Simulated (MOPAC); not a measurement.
**C6H4F2 (1,3-difluorobenzene) at PM7-**

Aim: the vertical ionisation energy of C6H4F2 (1,3-difluorobenzene) at PM7-, from 2 runs. 

Program for the calculation: MOPAC 23.2.5.

6 further runs of the same task are left out: 6 set aside as unsound or not needed.

## (1) The system as given

C6H4F2 has 12 atoms, charge 0, and is taken as a singlet. SMILES: `Fc1cccc(F)c1`. The shape was relaxed beforehand at PM7-.

Bond lengths: F1–C2 1.323 Å, C2–C3 1.395 Å, C3–C4 1.394 Å, C4–C5 1.394 Å, C5–C6 1.395 Å, C6–F7 1.323 Å, C2–C8 1.394 Å, C6–C8 1.394 Å, C3–H9 1.088 Å, C4–H10 1.091 Å, C5–H11 1.088 Å, C8–H12 1.089 Å. Some angles: F1–C2–C3 118.6°, F1–C2–C8 118.3°, C3–C2–C8 123.2°, C2–C3–C4 118.4°, C3–C4–C5 120.8°, C4–C5–C6 118.4°, C5–C6–F7 118.6°, C5–C6–C8 123.2°, F7–C6–C8 118.3°, C2–C8–C6 116.1°.

## (2) Vibrational wavenumbers at PM7-

run.mop

```
PM7- FORCE THERMO CHARGE=0 AUX(PRECISION=9) THREADS=1
job C6H4F2

F 0.628087 1 -1.605406 1 2.048858 1
C 0.320621 1 -0.811337 1 1.036215 1
C 1.306798 1 0.035504 1 0.529645 1
C 0.978787 1 0.870421 1 -0.537310 1
C -0.302963 1 0.859893 1 -1.085108 1
C -1.250072 1 -0.006891 1 -0.539246 1
F -2.467847 1 -0.019736 1 -1.056343 1
C -0.975823 1 -0.862117 1 0.526729 1
H 2.308700 1 0.046557 1 0.954702 1
H 1.735172 1 1.540913 1 -0.949051 1
H -0.555255 1 1.513214 1 -1.918245 1
H -1.730427 1 -1.530940 1 0.937541 1
```

The run is started by

```bash
$ mopac run.mop
```

run.out:

```text
MOPAC v23.2.5
PM7- CALCULATION RESULTS
[...]
           Empirical Formula: C6 H4 F2  =    12 atoms
      MOLECULAR POINT GROUP   :   C2v
[...]
 DIPOLE           X         Y         Z       TOTAL
 POINT-CHG.     1.037     1.813     0.000     2.089
 HYBRID        -0.224    -0.392    -0.000     0.451
 SUM            0.813     1.422     0.000     1.637
          GRADIENT NORM =   0.01093
[...]
          ZERO POINT ENERGY      51.955 KCAL/MOL
[...]
 FREQUENCY           207.13         C  6 -- C  8         +28.8% (159.4%)      0.0%
[...]
 FREQUENCY           210.97         C  3 -- C  4         +20.0% (143.2%)      0.0%
[...]
 FREQUENCY          2746.76         C  4 -- H 10         +75.9% ( 88.2%)    100.0%
[...]
 FREQUENCY          2756.71         C  8 -- H 12         +89.0% ( 95.3%)    100.0%
[...]
 FREQUENCY          2759.15         C  5 -- H 11         +49.0% ( 70.7%)    100.0%
[...]
 FREQUENCY          2767.45         C  5 -- H 11         +34.0% ( 58.9%)    100.0%
[...]
   TEMP. (K)   PARTITION FUNCTION   H.O.F.    ENTHALPY  HEAT CAPACITY ENTROPY
                                   KCAL/MOL   CAL/MOLE    CAL/K/MOL  CAL/K/MOL
 298.00  VIB.     0.5759D+01                  1970.0879    16.5013    10.0902
         ROT.     0.1533D+06                   888.2803     2.9808    26.7085
         INT.     0.8829D+06                  2858.3682    19.4821    36.7987
         TRA.     0.1178D+28                  1480.4672     4.9680    40.1088
         TOT.                      -70.579    4338.8354    24.4501    76.9075
 200.00  VIB.     0.2152D+01                   689.5172     9.6067     4.9706
         ROT.     0.8429D+05                   596.1613     2.9808    25.5198
[...]
           FORCE CONSTANT IN CARTESIAN COORDINATES (Millidynes/A)
    ATOM   CHEMICAL       X               Y               Z
   NUMBER   SYMBOL  FORCE CONSTANT  FORCE CONSTANT  FORCE CONSTANT
      1       F        9.852575        1.021305        0.313213
      2       C       13.950386       11.756194        2.296250
      3       C       11.066007       10.160258        2.329585
      4       C       10.990447       10.167765        2.446108
      5       C        9.907830       11.318434        2.329585
      6       C       12.381390       13.325190        2.296250
      7       F        3.297255        7.576625        0.313213
      8       C       11.143743       10.422086        2.273621
      9       H        1.764572        3.426875        0.382940
     10       H        1.738984        3.420332        0.394395
[...]
 * JOB ENDED NORMALLY *
[...]
```

It took 0.16 s on 1 thread of AMD EPYC 9R45 (Zen 5), shared host.

## (3) The doublet cation: a single-point energy at PM7-

run.mop

```
UHF DISP CHARGE=1 1SCF PM7- AUX(PRECISION=6) THREADS=1
job C6H4F2

F      0.628087 1    -1.605406 1     2.048858 1
C      0.320621 1    -0.811337 1     1.036215 1
C      1.306798 1     0.035504 1     0.529645 1
C      0.978787 1     0.870421 1    -0.537310 1
C     -0.302963 1     0.859893 1    -1.085108 1
C     -1.250072 1    -0.006891 1    -0.539246 1
F     -2.467847 1    -0.019736 1    -1.056343 1
C     -0.975823 1    -0.862117 1     0.526729 1
H      2.308700 1     0.046557 1     0.954702 1
H      1.735172 1     1.540913 1    -0.949051 1
H     -0.555255 1     1.513214 1    -1.918245 1
H     -1.730427 1    -1.530940 1     0.937541 1
```

The run is started by

```bash
$ mopac run.mop
```

run.out, cut to the lines that bear on the results:

```text
MOPAC v23.2.5
PM7- CALCULATION RESULTS
[...]
           Empirical Formula: C6 H4 F2  =    12 atoms
      MOLECULAR POINT GROUP   :   C2v
[...]
     SCF FIELD WAS ACHIEVED
[...]
                              SUM =        156.20153 KCAL/MOL = FINAL HEAT OF FORMATION
          TOTAL ENERGY            =      -1712.18190 EV
          ELECTRONIC ENERGY       =      -5936.92659 EV
          CORE-CORE REPULSION     =       4224.74469 EV
          COSMO AREA              =        134.39 SQUARE ANGSTROMS
          COSMO VOLUME            =        125.15 CUBIC ANGSTROMS
          IONIZATION POTENTIAL    =         16.246908 EV
          ALPHA SOMO LUMO (EV)    =        -16.247 -6.854
          BETA  SOMO LUMO (EV)    =        -16.411 -9.446
          NO. OF ALPHA ELECTRONS  =         21
          NO. OF BETA  ELECTRONS  =         20
          MOLECULAR WEIGHT        =        114.0944         POINT GROUP:  C2v
[...]
                             CARTESIAN COORDINATES
   1    F        0.628087000    -1.605406000     2.048858000
[...]
              NET ATOMIC CHARGES AND DIPOLE CONTRIBUTIONS
  ATOM NO.   TYPE          CHARGE      No. of ELECS.   s-Pop       p-Pop
    1          F          -0.050235        7.0502     1.96944     5.08080
    2          C           0.358112        3.6419     1.12933     2.51255
    3          C          -0.042855        4.0429     1.11842     2.92444
    4          C          -0.135633        4.1356     1.09225     3.04338
    5          C          -0.042852        4.0429     1.11842     2.92444
    6          C           0.358111        3.6419     1.12933     2.51256
    7          F          -0.050234        7.0502     1.96944     5.08080
    8          C          -0.323661        4.3237     1.08656     3.23710
    9          H           0.227896        0.7721     0.77210
   10          H           0.222791        0.7772     0.77721
   11          H           0.227895        0.7721     0.77211
   12          H           0.250665        0.7493     0.74933
 DIPOLE           X         Y         Z       TOTAL
 POINT-CHG.     2.568     2.277    -1.398     3.706
 HYBRID        -0.298    -0.264     0.162     0.430
 SUM            2.270     2.012    -1.236     3.276
[...]
                    (S**2)  =    0.805524
[...]
 * JOB ENDED NORMALLY *
[...]
```

Wall time 0.04 s (1 thread of AMD EPYC 9R45 (Zen 5), shared host).

## (4) What came out

At PM7-:

| quantity | value |
| --- | --- |
| run 2, PM7-: heat of formation | -70.6 kcal/mol |
| run 2, PM7-: lowest harmonic wavenumber | 207 cm⁻¹ |
| run 2, PM7-: highest harmonic wavenumber | 2767 cm⁻¹ |
| run 2, PM7-: zero-point energy | 217.4 kJ/mol |
| doublet cation: total energy | -62.92152 Eh |
| doublet cation: HOMO energy (over α and β) | -16.25 eV |
| doublet cation: LUMO energy (over α and β) | -9.45 eV |
| doublet cation: heat of formation | 156.2 kcal/mol |
| doublet cation: ⟨S²⟩ | 0.806 |
| vertical ionisation energy (to the doublet cation) | 9.834 eV |

In words: Removing an electron at fixed nuclei costs 9.83 eV (949 kJ/mol). All 30 modes (run 2, PM7-) are real, so the shape is a minimum at this level.
